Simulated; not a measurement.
# HfRh3: one candidate structure

Where does HfRh3 go from the start given, Li3N type (P6/mmm, No. 191)?

Program: an electronic-structure code. Level of theory: DFT PBE, scalar-relativistic, plane waves, PAW. These are calculated values, not measurements.

## (1) Starting point

The structure is hexagonal, space group P6/mmm (No. 191). Conventional cell: a = 4.062 Å, b = 4.062 Å, c = 4.287 Å, α = 90.00°, β = 90.00°, γ = 120.00°. Around Hf (site symmetry 6/mmm) lie 8 Rh at 2.14 to 2.35 Å. Rh (site symmetry 6/mmm) is surrounded by 2 Hf at 2.14 Å. Rh (site symmetry -6m2) has 3 Hf at 2.35 Å and 3 Rh at 2.35 Å as nearest neighbours.

As a file:

```
Hf Rh
1.0
     4.06212    0.00000    0.00000
    -2.03106    3.51790    0.00000
     0.00000    0.00000    4.28714
Hf Rh
1 3
Cartesian
  0.0000 0.0000 0.0000
  0.0000 0.0000 2.1436
  0.0000 2.3453 0.0000
  2.0311 1.1726 0.0000
```

## (2) A first look at the start

input.yaml

```yaml
crystal:
  lattice:
    - [4.0621185895, 0.0, 0.0]
    - [-2.0310592947, 3.5178978917, 0.0]
    - [0.0, 0.0, 4.2871446408]
  atoms:
    - { symbol: Hf, position: [0.0, 0.0, 0.0] }
    - { symbol: Rh, position: [0.0, 0.0, 0.5] }
    - { symbol: Rh, position: [0.3333333333, 0.6666666667, 0.0] }
    - { symbol: Rh, position: [0.6666666667, 0.3333333333, 0.0] }
basis:
  ecutwfc: 420
kpoints:
  mp_grid: { grid: [6, 6, 4] }
hamiltonian:
  xc: pbe
scf:
  occupations: { method: gaussian, width: 0.1 }
  lower_state_search: "off"
output:
  forces: true
  stress: true
  eigenvalues: true
```

The run is started by

```
> dft run input.yaml --threads 1 --pin off --max-ram 2560MiB --backend cpu --events-out ev --progress --plain --runs-dir out
```

Output, shortened:

```text
Warning: RAYON_NUM_THREADS=1 ignored (pool sized by the plan → 1); use --threads N
[...]
Pseudopotentials: kind: paw
Pseudopotential: Hf, paw, valence charge 26, recommended cutoff 420 eV (normal), Hf.paw
Pseudopotential: Rh, paw, valence charge 17, recommended cutoff 420 eV (normal), Rh.paw
Functional definition: PBE
[...]
Crystal: 4 atoms, lattice volume = 61.264 Å³
Basis set: ecut = 420 eV, 1203 PW (Γ), exchange–correlation on 60×60×60 points (8 copies of the dense FFT grid, shifted against one another)
Bands: 47, of which v1, the nominal top of the filled ones, is band 39 counted from 1 (38 counted from 0)
Symmetry: 24 space group operations
Space group: P6/mmm (ITA 191), of the structure as read, at distance tolerance 3.9e-5 Å
k-points: 21 of 144
[...]
SCF iter   1: F=—  HF=-34921.061470 eV  |F-HF|=—  |Δ(HF+E_count)|=         —  Δρ=2.03e-2  dr2=2.52e-1  ethr=1.77e-3  ⟨swp⟩=6.0  Hψ=3450  notcnv=0  defer=1
[...]
SCF iter   9: F=-34921.012994 eV  HF=-34921.012994 eV  |F-HF|=1.67e-10  |Δ(HF+E_count)|=   4.24e-8  Δρ=2.48e-6  dr2=2.02e-9  ethr=1.30e-10  ⟨swp⟩=9.3  Hψ=3627  notcnv=0
[...]
SCF converged after 9 iterations
Free energy (F): -34921.012994 eV
[...]
E sigma→0 (E₀):  -34920.996435 eV
Entropy (-TS):   -0.033117 eV (-8.279 meV/atom)
Fermi energy:    21.606832 eV
[...]
--- Forces (eV/Å), atoms counted from 1 ---
  atom   1  Hf    -0.00000000    -0.00000000     0.00000000
  atom   2  Rh    -0.00000000    -0.00000000     0.00000000
  atom   3  Rh    -0.00000000     0.00000000     0.00000000
  atom   4  Rh     0.00000000    -0.00000000     0.00000000
[...]
--- Stress (GPa, compression-positive) ---
      101.378598      -0.000000       0.000000
       -0.000000     101.378598       0.000000
        0.000000       0.000000      74.184681
  P = ⅓ Tr σ = 92.3140 GPa (923.140 kbar)
--- Band table (eV; the first three rows and the last of 21) ---
[...]
```

Wall time 3.5 s (1 thread of Arm Neoverse V2, shared host); peak memory 0.35 GiB.

Read-out: pressure 92.3 GPa, largest force 0.00 eV/Å, gap on this mesh none (metal). Stress or forces are large, so a loose relaxation on a coarse mesh comes first.

## (3) A loose first relaxation

Edit input.yaml of step 2 so:

```diff
@@ -23 +23,6 @@
   eigenvalues: true
+relax:
+  adjacent_minimum: "off"
+  f_tol: 0.04
+  max_steps: 70
+  cell: { stress_tol: 0.4 }
```

The run is started by

```
> dft run input.yaml --threads 1 --pin off --max-ram 2560MiB --backend cpu --events-out ev --progress --plain --runs-dir out
```

Output:

```text
Warning: RAYON_NUM_THREADS=1 ignored (pool sized by the plan → 1); use --threads N
Engine: dft, aarch64-unknown-linux-gnu
[... 4 set-up lines as earlier in the session ...]
  parameter kappa = 0.804
  parameter beta = 0.06672455060314922
  exchange = pbe_x(kappa = kappa, mu = beta*pi^2/3)
  correlation = pbe_c(beta = beta)
Crystal: 4 atoms, lattice volume = 61.264 Å³
Basis set: ecut = 420 eV, 1203 PW (Γ), exchange–correlation on 60×60×60 points (8 copies of the dense FFT grid, shifted against one another)
Bands: 47, of which v1, the nominal top of the filled ones, is band 39 counted from 1 (38 counted from 0)
[... 2 set-up lines as earlier in the session ...]
k-points: 21 of 144
Non-local potential: Hf, projectors of the file, l = 0: 3, l = 1: 2, l = 2: 2, l = 3: 3
Non-local potential: Rh, projectors of the file, l = 0: 3, l = 1: 2, l = 2: 2, l = 3: 1
PAW form: soft (Blöchl's): semilocal exchange-correlation on the pseudo side does not see the compensation charge
PAW one-centre angular grid: Hf, 590 points (default); XC on 64 Gauss nodes
PAW one-centre angular grid: Rh, 590 points (default); XC on 64 Gauss nodes
Initial density: superposition of atomic densities (neutral atoms: chi_scale 0, normalization atom), corrected by the library's trained network
Initial wavefunctions: pseudopotential atomic-orbital guess
Functional: x = pbe(κ = 0.804, μ = 0.2195149727645171), c = pbe(β = 0.06672455060314922)
SCF iter   1: F=—  HF=-34921.061472 eV  |F-HF|=—  |Δ(HF+E_count)|=         —  Δρ=2.03e-2  dr2=2.52e-1  ethr=1.77e-3  ⟨swp⟩=6.0  Hψ=3449  notcnv=0  defer=1
preconditioner: auto → LDOS  [metal: Δε(μ)=0.018 eV  Ē_g=12.971 eV  σ=0.100 eV  W_gap=0.10  n_scr=20 (ndim 8)  ℏωp=33.9 eV  f_vac=0.028  D(μ)=7.52/eV (n_scr^D=96)  β→1.0]
SCF iter   2: F=—  HF=-34921.022243 eV  |F-HF|=—  |Δ(HF+E_count)|=   3.92e-2  Δρ=1.14e-2  dr2=8.28e-2  ethr=3.27e-4  ⟨swp⟩=2.0  Hψ=1580  notcnv=0  defer=59
SCF iter   3: F=—  HF=-34921.014838 eV  |F-HF|=—  |Δ(HF+E_count)|=   7.41e-3  Δρ=4.23e-3  dr2=1.69e-2  ethr=1.08e-4  ⟨swp⟩=2.0  Hψ=1683  notcnv=0  defer=59
SCF iter   4: F=—  HF=-34921.013182 eV  |F-HF|=—  |Δ(HF+E_count)|=   1.66e-3  Δρ=1.54e-3  dr2=3.07e-3  ethr=2.20e-5  ⟨swp⟩=2.2  Hψ=1249  notcnv=0  defer=59
SCF iter   5: F=—  HF=-34921.012995 eV  |F-HF|=—  |Δ(HF+E_count)|=   1.87e-4  Δρ=6.36e-4  dr2=4.53e-4  ethr=3.98e-6  ⟨swp⟩=2.2  Hψ=1281  notcnv=0  defer=59
SCF iter   6: F=—  HF=-34921.012923 eV  |F-HF|=—  |Δ(HF+E_count)|=   7.16e-5  Δρ=1.66e-4  dr2=1.79e-5  ethr=5.88e-7  ⟨swp⟩=2.0  Hψ=1211  notcnv=0  defer=59
SCF iter   7: F=—  HF=-34921.012992 eV  |F-HF|=—  |Δ(HF+E_count)|=   6.87e-5  Δρ=6.35e-5  dr2=1.56e-6  ethr=2.32e-8  ⟨swp⟩=2.0  Hψ=1391  notcnv=0  defer=59
SCF iter   8: F=—  HF=-34921.012993 eV  |F-HF|=—  |Δ(HF+E_count)|=   1.43e-6  Δρ=1.66e-5  dr2=1.19e-7  ethr=2.02e-9  ⟨swp⟩=2.0  Hψ=1401  notcnv=0  defer=59
SCF iter   9: F=-34921.012994 eV  HF=-34921.012994 eV  |F-HF|=1.75e-10  |Δ(HF+E_count)|=   4.28e-8  Δρ=2.47e-6  dr2=2.04e-9  ethr=1.30e-10  ⟨swp⟩=9.3  Hψ=3639  notcnv=0
SCF 1 converged in 9 iterations: F = -34921.012994 eV  dr2 = 2.04e-9
relax step   1: F+E_penalty+E_count = -34921.01299350 eV  Δ(F+E_penalty+E_count) = +0.000e0 eV  max|allowed force component| = 1.850e-16 eV/Å  Δτ_max = 0.0000 Å  P = +92.314 GPa  Ω = 61.264 Å³  (9 SCF iters, dr2 threshold 1.00e-7 eV, accepted)
Crystal: 4 atoms, lattice volume = 70.126 Å³
Basis set: ecut = 420 eV, 1389 PW (Γ), exchange–correlation on 60×60×60 points (8 copies of the dense FFT grid, shifted against one another)
Initial density: handed on by an earlier stage of this run
Initial wavefunctions: those handed on with the density
iter 1 solved again at ethr=1.26e-3 eV; its pass at ethr=3.10e-3 eV (dr2=9.68e-1 eV) is discarded
SCF iter   1: F=—  HF=-34924.854683 eV  |F-HF|=—  |Δ(HF+E_count)|=         —  Δρ=2.45e-2  dr2=9.71e-1  ethr=1.26e-3  ⟨swp⟩=1.3  Hψ=5018  notcnv=0
preconditioner: auto → LDOS  [metal: Δε(μ)=0.014 eV  Ē_g=11.971 eV  σ=0.100 eV  W_gap=0.08  n_scr=20 (ndim 8)  ℏωp=31.7 eV  f_vac=0.075  D(μ)=7.67/eV (n_scr^D=96)  β→1.0]
SCF iter   2: F=—  HF=-34924.866575 eV  |F-HF|=—  |Δ(HF+E_count)|=   1.19e-2  Δρ=3.12e-2  dr2=1.14e0  ethr=1.26e-3  ⟨swp⟩=3.2  Hψ=1885  notcnv=0
SCF iter   3: F=—  HF=-34924.641260 eV  |F-HF|=—  |Δ(HF+E_count)|=   2.25e-1  Δρ=2.91e-3  dr2=7.46e-3  ethr=1.26e-3  ⟨swp⟩=2.9  Hψ=1645  notcnv=0  defer=51
SCF iter   4: F=—  HF=-34924.641636 eV  |F-HF|=—  |Δ(HF+E_count)|=   3.76e-4  Δρ=1.30e-3  dr2=1.95e-3  ethr=9.68e-6  ⟨swp⟩=2.6  Hψ=1465  notcnv=0  defer=51
SCF iter   5: F=—  HF=-34924.641118 eV  |F-HF|=—  |Δ(HF+E_count)|=   5.18e-4  Δρ=7.86e-4  dr2=5.39e-4  ethr=2.53e-6  ⟨swp⟩=2.0  Hψ=1360  notcnv=0  defer=51
SCF iter   6: F=—  HF=-34924.641123 eV  |F-HF|=—  |Δ(HF+E_count)|=   4.96e-6  Δρ=2.52e-4  dr2=7.15e-5  ethr=7.00e-7  ⟨swp⟩=1.1  Hψ=939  notcnv=0  defer=51
SCF iter   7: F=—  HF=-34924.641120 eV  |F-HF|=—  |Δ(HF+E_count)|=   2.69e-6  Δρ=1.19e-4  dr2=1.38e-5  ethr=9.28e-8  ⟨swp⟩=1.5  Hψ=1111  notcnv=0  defer=51
SCF iter   8: F=—  HF=-34924.641120 eV  |F-HF|=—  |Δ(HF+E_count)|=   4.05e-7  Δρ=3.05e-5  dr2=9.16e-7  ethr=1.80e-8  ⟨swp⟩=2.0  Hψ=1280  notcnv=0  defer=51
SCF iter   9: F=-34924.641120 eV  HF=-34924.641120 eV  |F-HF|=3.12e-8  |Δ(HF+E_count)|=   7.14e-8  Δρ=7.09e-6  dr2=2.97e-8  ethr=5.19e-10  ⟨swp⟩=10.8  Hψ=4363  notcnv=0
SCF 2 converged in 9 iterations: F = -34924.641120 eV  dr2 = 2.97e-8
relax step   2: F+E_penalty+E_count = -34924.64112028 eV  Δ(F+E_penalty+E_count) = -3.628e0 eV  max|allowed force component| = 1.480e-16 eV/Å  Δτ_max = 0.0000 Å  P = +43.101 GPa  Ω = 70.126 Å³  energy of the carried Pulay correction = -1.416e-2 eV  (9 SCF iters, dr2 threshold 4.00e-7 eV, accepted)
Crystal: 4 atoms, lattice volume = 80.343 Å³
Basis set: ecut = 420 eV, 1545 PW (Γ), exchange–correlation on 60×60×60 points (8 copies of the dense FFT grid, shifted against one another)
iter 1 solved again at ethr=1.65e-3 eV; its pass at ethr=3.10e-3 eV (dr2=1.27e0 eV) is discarded
SCF iter   1: F=—  HF=-34926.575122 eV  |F-HF|=—  |Δ(HF+E_count)|=         —  Δρ=2.73e-2  dr2=1.27e0  ethr=1.65e-3  ⟨swp⟩=1.1  Hψ=4973  notcnv=0
preconditioner: auto → LDOS  [metal: Δε(μ)=0.002 eV  Ē_g=11.325 eV  σ=0.100 eV  W_gap=0.01  n_scr=22 (ndim 8)  ℏωp=29.6 eV  f_vac=0.098  D(μ)=9.65/eV (n_scr^D=144)  β→1.0]
SCF iter   2: F=—  HF=-34926.627070 eV  |F-HF|=—  |Δ(HF+E_count)|=   5.19e-2  Δρ=3.80e-2  dr2=2.00e0  ethr=1.65e-3  ⟨swp⟩=3.1  Hψ=1878  notcnv=0
SCF iter   3: F=—  HF=-34926.315519 eV  |F-HF|=—  |Δ(HF+E_count)|=   3.12e-1  Δρ=5.95e-3  dr2=3.41e-2  ethr=1.65e-3  ⟨swp⟩=2.0  Hψ=1380  notcnv=0  defer=55
SCF iter   4: F=—  HF=-34926.313509 eV  |F-HF|=—  |Δ(HF+E_count)|=   2.01e-3  Δρ=1.16e-3  dr2=1.28e-3  ethr=4.43e-5  ⟨swp⟩=2.0  Hψ=1408  notcnv=0  defer=55
SCF iter   5: F=—  HF=-34926.312065 eV  |F-HF|=—  |Δ(HF+E_count)|=   1.44e-3  Δρ=7.79e-4  dr2=6.35e-4  ethr=1.67e-6  ⟨swp⟩=3.0  Hψ=2012  notcnv=0  defer=55
SCF iter   6: F=—  HF=-34926.312058 eV  |F-HF|=—  |Δ(HF+E_count)|=   7.12e-6  Δρ=3.08e-4  dr2=1.35e-4  ethr=8.25e-7  ⟨swp⟩=2.0  Hψ=1131  notcnv=0  defer=55
SCF iter   7: F=—  HF=-34926.311839 eV  |F-HF|=—  |Δ(HF+E_count)|=   2.20e-4  Δρ=1.96e-4  dr2=6.39e-5  ethr=1.75e-7  ⟨swp⟩=2.0  Hψ=1209  notcnv=0  defer=55
SCF iter   8: F=—  HF=-34926.311837 eV  |F-HF|=—  |Δ(HF+E_count)|=   2.03e-6  Δρ=8.31e-5  dr2=1.02e-5  ethr=8.30e-8  ⟨swp⟩=1.0  Hψ=938  notcnv=0  defer=55
SCF iter   9: F=—  HF=-34926.311836 eV  |F-HF|=—  |Δ(HF+E_count)|=   1.00e-6  Δρ=2.16e-5  dr2=6.72e-7  ethr=1.33e-8  ⟨swp⟩=2.0  Hψ=1214  notcnv=0  defer=55
SCF iter  10: F=-34926.311835 eV  HF=-34926.311835 eV  |F-HF|=5.02e-9  |Δ(HF+E_count)|=   1.43e-7  Δρ=2.89e-6  dr2=5.03e-9  ethr=5.19e-10  ⟨swp⟩=10.3  Hψ=4180  notcnv=0
SCF 3 converged in 10 iterations: F = -34926.311835 eV  dr2 = 5.03e-9
relax step   3: F+E_penalty+E_count = -34926.31183543 eV  Δ(F+E_penalty+E_count) = -1.671e0 eV  max|allowed force component| = 3.701e-16 eV/Å  Δτ_max = 0.0000 Å  P = +12.887 GPa  Ω = 80.343 Å³  energy of the carried Pulay correction = -2.837e-2 eV  (10 SCF iters, dr2 threshold 4.00e-7 eV, accepted)
[... 15 lines left out ...]
relax step   4: F+E_penalty+E_count = -34926.50243842 eV  Δ(F+E_penalty+E_count) = -1.906e-1 eV  max|allowed force component| = 2.776e-16 eV/Å  Δτ_max = 0.0000 Å  P = -4.746 GPa  Ω = 90.402 Å³  energy of the carried Pulay correction = -4.038e-2 eV  (10 SCF iters, dr2 threshold 4.00e-7 eV, accepted)
[... 13 lines left out ...]
relax step   5: F+E_penalty+E_count = -34926.56744751 eV  Δ(F+E_penalty+E_count) = -6.501e-2 eV  max|allowed force component| = 1.480e-16 eV/Å  Δτ_max = 0.0000 Å  P = -0.196 GPa  Ω = 87.430 Å³  energy of the carried Pulay correction = -3.705e-2 eV  (8 SCF iters, dr2 threshold 4.00e-7 eV, accepted)
[... 11 lines left out ...]
relax step   6: F+E_penalty+E_count = -34926.57042540 eV  Δ(F+E_penalty+E_count) = -2.978e-3 eV  max|allowed force component| = 1.758e-16 eV/Å  Δτ_max = 0.0000 Å  P = -0.062 GPa  Ω = 87.461 Å³  energy of the carried Pulay correction = -3.716e-2 eV  (6 SCF iters, dr2 threshold 4.00e-7 eV, accepted)
[... 14 lines left out ...]
relax step   7: F+E_penalty+E_count = -34926.68475448 eV  Δ(F+E_penalty+E_count) = -1.143e-1 eV  max|allowed force component| = 1.665e-16 eV/Å  Δτ_max = 0.0000 Å  P = +2.169 GPa  Ω = 87.461 Å³  stress off target by 2.28e0 GPa  SCF on the basis re-selected at this cell (its energy is not comparable with the rows above)  (9 SCF iters)
[... 13 lines left out ...]
relax step   8: F+E_penalty+E_count = -34926.69560761 eV  Δ(F+E_penalty+E_count) = -1.085e-2 eV  max|allowed force component| = 3.238e-16 eV/Å  Δτ_max = 0.0000 Å  P = +0.456 GPa  Ω = 88.889 Å³  energy of the carried Pulay correction = -7.101e-4 eV  (7 SCF iters, dr2 threshold 4.00e-7 eV, accepted)
[... 10 lines left out ...]
relax step   9: F+E_penalty+E_count = -34926.69600690 eV  Δ(F+E_penalty+E_count) = -3.993e-4 eV  max|allowed force component| = 3.238e-16 eV/Å  Δτ_max = 0.0000 Å  P = +0.064 GPa  Ω = 89.248 Å³  energy of the carried Pulay correction = -9.004e-4 eV  (6 SCF iters, dr2 threshold 4.00e-7 eV, accepted)
iter 1 solved again at ethr=3.48e-7 eV; its pass at ethr=3.10e-3 eV (dr2=2.68e-4 eV) is discarded
SCF iter   1: F=—  HF=-34926.696300 eV  |F-HF|=—  |Δ(HF+E_count)|=         —  Δρ=2.00e-4  dr2=1.19e-6  ethr=3.48e-7  ⟨swp⟩=3.3  Hψ=5405  notcnv=0
preconditioner: auto → LDOS  [metal: Δε(μ)=0.008 eV  Ē_g=8.083 eV  σ=0.100 eV  W_gap=0.05  n_scr=22 (ndim 8)  ℏωp=26.4 eV  f_vac=0.113  D(μ)=10.74/eV (n_scr^D=144)  β→1.0]
SCF iter   2: F=—  HF=-34926.696822 eV  |F-HF|=—  |Δ(HF+E_count)|=   5.22e-4  Δρ=2.19e-5  dr2=2.39e-7  ethr=1.55e-9  ⟨swp⟩=2.1  Hψ=1808  notcnv=0
SCF iter   3: F=—  HF=-34926.696819 eV  |F-HF|=—  |Δ(HF+E_count)|=   2.63e-6  Δρ=1.71e-5  dr2=1.31e-7  ethr=3.10e-10  ⟨swp⟩=2.1  Hψ=1711  notcnv=0
SCF iter   4: F=—  HF=-34926.696821 eV  |F-HF|=—  |Δ(HF+E_count)|=   1.97e-6  Δρ=6.55e-6  dr2=3.36e-8  ethr=1.71e-10  ⟨swp⟩=2.0  Hψ=1634  notcnv=0
SCF iter   5: F=—  HF=-34926.696822 eV  |F-HF|=—  |Δ(HF+E_count)|=   2.33e-7  Δρ=2.26e-6  dr2=7.29e-9  ethr=4.36e-11  ⟨swp⟩=2.0  Hψ=1134  notcnv=0
SCF iter   6: F=-34926.696822 eV  HF=-34926.696822 eV  |F-HF|=1.30e-9  |Δ(HF+E_count)|=   8.44e-9  Δρ=1.07e-6  dr2=1.73e-9  ethr=3.32e-12  ⟨swp⟩=4.7  Hψ=3056  notcnv=0
SCF 10 converged in 6 iterations: F = -34926.696822 eV  dr2 = 1.73e-9
relax step  10: F+E_penalty+E_count = -34926.69682154 eV  Δ(F+E_penalty+E_count) = -8.146e-4 eV  max|allowed force component| = 2.961e-16 eV/Å  Δτ_max = 0.0000 Å  P = +0.045 GPa  Ω = 89.248 Å³  stress off target by 5.10e-2 GPa  SCF on the basis re-selected at this cell (its energy is not comparable with the rows above)  (6 SCF iters)
basis re-selected at this cell: Δ(F+E_penalty+E_count) = -8.146e-4 eV, ΔP = -0.019 GPa vs the last step (what re-selecting the basis moved, of the pressure what is left beyond the Pulay correction that the steps carried, after the strain that the cell walked since its last selection, with what the two solves' SCF thresholds leave and, on support functions, any second-order correction that the steps lacked; it is no measure of the basis error at this ecutwfc). This SCF's stress stands 5.10e-2 GPa from its target on what of the cell is left free (relax.cell.stress_tol is 4.00e-1 GPa) and its largest allowed force component is 2.96e-16 eV/Å (relax.f_tol is 4.00e-2 eV/Å): within both
SCF converged after 6 iterations
Free energy (F): -34926.696822 eV
Harris-Foulkes:  -34926.696822 eV  (|F-HF|=1.30e-9)
Internal energy: -34926.643147 eV  (E = F + TS)
E sigma→0 (E₀):  -34926.669984 eV
Entropy (-TS):   -0.053674 eV (-13.419 meV/atom)
Fermi energy:    13.316674 eV
--- Per-component energies (eV) ---
  E_band       = -780.972176
  E_kinetic    = 2153.343465
  E_local      = -14362.165848  (includes V_loc(G=0)·N_el)
  E_nonlocal   = -164.746217
  E_hartree    = 6048.479234
  E_xc         = -962.439461
  E_vxc        = -1096.825737  (∫ρ·V_xc dr)
  E_paw        = -17697.723760  (= ΣΔE_a)
  E_vpaw       = 592.460329  (= ΣTr[D̂ρ^β])
  E_aug_tail   = 0.002651  (compensation charges beyond the density's cutoff)
  E_ewald      = -9941.393209
  E_smearing   = -0.053674  (= −TS)
  E_closure    = 0.000000  (closes the sum)
  Σ components = -34926.696822   (vs F -34926.696822, Δ=0.00e0)
--- Forces (eV/Å), atoms counted from 1 ---
  atom   1  Hf     0.00000000    -0.00000000     0.00000000
  atom   2  Rh     0.00000000     0.00000000     0.00000000
  atom   3  Rh    -0.00000000    -0.00000000     0.00000000
  atom   4  Rh     0.00000000     0.00000000     0.00000000
  max |Σ_I F_I| component: 3.70e-17 eV/Å
--- Stress (GPa, compression-positive) ---
        0.041988       0.000000       0.000000
        0.000000       0.041988       0.000000
        0.000000       0.000000       0.051001
  P = ⅓ Tr σ = 0.0450 GPa (0.450 kbar)
--- Band table (eV; the first three rows and the last of 21) ---
  k-point 0: bands = ["-64.3419", "-64.2745", "-63.8915", "-48.1578", "-32.5402", "-32.5402", "-32.3103", "-32.2503", "-32.2503", "-31.9916", "-31.9250", "-31.6659", "-31.6659", "-16.9031", "-16.9031", "-16.8996", "1.9088", "1.9088", "1.9098", "1.9106", "1.9181", "1.9181", "1.9230", "7.5471", "9.5871", "10.5193", "10.5193", "10.9659", "11.1722", "11.1722", "11.3640", "11.3640", "11.4040", "11.4040", "12.3863", "12.3863", "13.0957", "13.2837", "13.2837", "14.5646", "14.5646", "15.6043", "15.9671", "18.2943", "18.2943", "20.2610", "20.2610"]
  k-point 1: bands = ["-64.3419", "-64.2745", "-63.8913", "-48.1601", "-32.5402", "-32.5402", "-32.2898", "-32.2503", "-32.2503", "-31.9921", "-31.9251", "-31.6658", "-31.6658", "-16.9755", "-16.9051", "-16.9051", "1.8954", "1.9043", "1.9043", "1.9106", "1.9178", "1.9178", "1.9230", "7.7668", "10.3766", "10.8212", "10.8212", "11.1459", "11.1459", "11.2330", "11.2494", "11.2494", "11.5084", "11.5084", "12.6786", "12.6786", "13.0517", "13.0517", "13.1664", "13.6936", "14.3786", "14.3786", "16.7688", "16.9956", "16.9956", "21.4821", "21.9026"]
  k-point 2: bands = ["-64.3419", "-64.2745", "-63.8910", "-48.1624", "-32.5402", "-32.5402", "-32.2692", "-32.2502", "-32.2502", "-31.9926", "-31.9251", "-31.6657", "-31.6657", "-17.0508", "-16.9071", "-16.9071", "1.8824", "1.9000", "1.9000", "1.9106", "1.9175", "1.9175", "1.9230", "7.9636", "11.0749", "11.0749", "11.0780", "11.0780", "11.2116", "11.2116", "11.5957", "11.9397", "12.0309", "12.0309", "12.2853", "12.4424", "12.4424", "12.9957", "12.9957", "13.2397", "14.1332", "14.1332", "15.7466", "16.1986", "16.1986", "22.2433", "22.4700"]
  k-point 20: bands = ["-64.3082", "-64.3082", "-63.8910", "-48.1645", "-32.5715", "-32.3970", "-32.3970", "-32.2691", "-32.2069", "-31.9590", "-31.9590", "-31.6658", "-31.6658", "-17.0526", "-16.9098", "-16.9098", "1.8807", "1.9004", "1.9004", "1.9119", "1.9137", "1.9209", "1.9209", "9.1000", "9.4383", "9.4383", "10.5589", "10.9824", "10.9824", "11.5193", "11.5193", "12.2477", "12.6564", "12.6564", "12.7504", "12.7504", "13.3204", "13.3326", "13.7611", "14.9805", "14.9805", "15.3377", "15.3377", "15.4542", "15.7393", "17.8079", "17.8079"]
--- Relaxed structure (8 steps of the walk, 8 accepted, 2 SCFs on fresh bases) ---
  F+E_penalty+E_count = -34926.69682154 eV   max|allowed force component| = 2.961e-16 eV/Å   (the final SCF, on the basis selected at the relaxed cell)
  cell:  # Å, volume = 89.2475 Å³
    - [4.607792064483382, -3.2745559897072403e-11, 0.0]
    - [-2.3038960322133324, 3.9904649832153245, 0.0]
    - [0.0, 0.0, 4.853777266431078]
  atoms:
    - { symbol: Hf, position: [1.2553054100917663e-35, 9.523629552528866e-35, 0.0] }
    - { symbol: Rh, position: [3.7623309867823975e-35, 8.61118600260754e-35, 0.5000000000000001] }
    - { symbol: Rh, position: [0.3333333333333333, 0.6666666666666667, 0.0] }
    - { symbol: Rh, position: [0.6666666666666667, 0.33333333333333337, 0.0] }
```

Run time: 46 s. Hardware: 1 thread of Arm Neoverse V2, shared host; peak memory 0.4 GiB.

The steps of the relaxation:

```
step  energy from step 1 (eV/cell)  largest force component (eV/Å)  pressure (GPa)  volume (Å³)
   1                        0.0000                          0.0000           92.31        61.26
   2                       -3.6281                          0.0000           43.10        70.13
   3                       -5.2988                          0.0000           12.89        80.34
   4                       -5.4894                          0.0000           -4.75        90.40
   5                       -5.5545                          0.0000           -0.20        87.43
   6                       -5.5574                          0.0000           -0.06        87.46
   7                       -5.6718                          0.0000            2.17        87.46
   8                       -5.6826                          0.0000            0.46        88.89
   9                       -5.6830                          0.0000            0.06        89.25
  10                       -5.6838                          0.0000            0.04        89.25
```

Step 1 is the start. Steps 7, 10 each repeat the geometry before them on a plane-wave basis chosen anew, so the energy can jump there without any move.

|  | before | after | change |
| --- | --- | --- | --- |
| a (Å) | 4.062 | 4.608 | +13.4 % |
| b (Å) | 4.062 | 4.608 | +13.4 % |
| c (Å) | 4.287 | 4.854 | +13.2 % |
| volume (Å³/atom) | 15.32 | 22.31 | +45.7 % |
| shortest distance (Å) | 2.144 | 2.427 | +13.2 % |
| space group (0.01 Å) | P6/mmm | P6/mmm | same |

Forces and stress were held to the start's 24 operations: a distortion of lower symmetry was not tested.

[end of part 1 of 2]
